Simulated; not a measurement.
# ScPd: further runs on the relaxed cell

Program: an electronic-structure code. Level of theory: DFT PBE, scalar-relativistic, plane waves, PAW. These are calculated values, not measurements.

**1. Starting point**

It takes space group Pm-3m (No. 221, cubic). Conventional cell: a = 3.316 Å, b = 3.316 Å, c = 3.316 Å, α = 90.00°, β = 90.00°, γ = 90.00°. Sc (site symmetry m-3m) is surrounded by 8 Pd at 2.87 Å. Around Pd (site symmetry m-3m) lie 8 Sc at 2.87 Å.

Coordinates:

```cif
data_structure
_symmetry_space_group_name_H-M 'P 1'
_symmetry_Int_Tables_number 1
_cell_length_a 3.3160
_cell_length_b 3.3160
_cell_length_c 3.3160
_cell_angle_alpha 90.000
_cell_angle_beta 90.000
_cell_angle_gamma 90.000
_cell_volume 36.46
loop_
_atom_site_label
_atom_site_type_symbol
_atom_site_fract_x
_atom_site_fract_y
_atom_site_fract_z
_atom_site_occupancy
Sc1 Sc 0.50000 0.50000 0.50000 1
Pd1 Pd 0.00000 0.00000 0.00000 1
```

This cell was relaxed beforehand with the same method: volume 18.23 Å³/atom, gap on the mesh none (metal).

**2. The cell under LDA**

input.yaml reads:

```yaml
crystal:
  lattice:
    - [3.3160314698, 0.0, 0.0]
    - [0.0, 3.3160314698, 0.0]
    - [0.0, 0.0, 3.3160314698]
  atoms:
    - { symbol: Sc, position: [0.5, 0.5, 0.5] }
    - { symbol: Pd, position: [0.0, 0.0, 0.0] }
basis:
  ecutwfc: 420
kpoints:
  mp_grid: { grid: [12, 12, 12] }
hamiltonian:
  xc: lda
scf:
  occupations: { method: gaussian, width: 0.1 }
output:
  forces: true
  stress: true
  eigenvalues: true
relax:
  adjacent_minimum: "off"
  f_tol: 0.005
  max_steps: 50
  cell: { stress_tol: 0.05 }
```

Launch:

```console
$ dft run input.yaml --threads 1 --pin off --max-ram 2560MiB --backend cpu --events-out ev --progress --plain --runs-dir out
```

What time and memory should one allow on 1 thread of Arm Neoverse V1, shared host?

About 21 s, with a peak of 0.34 GiB.
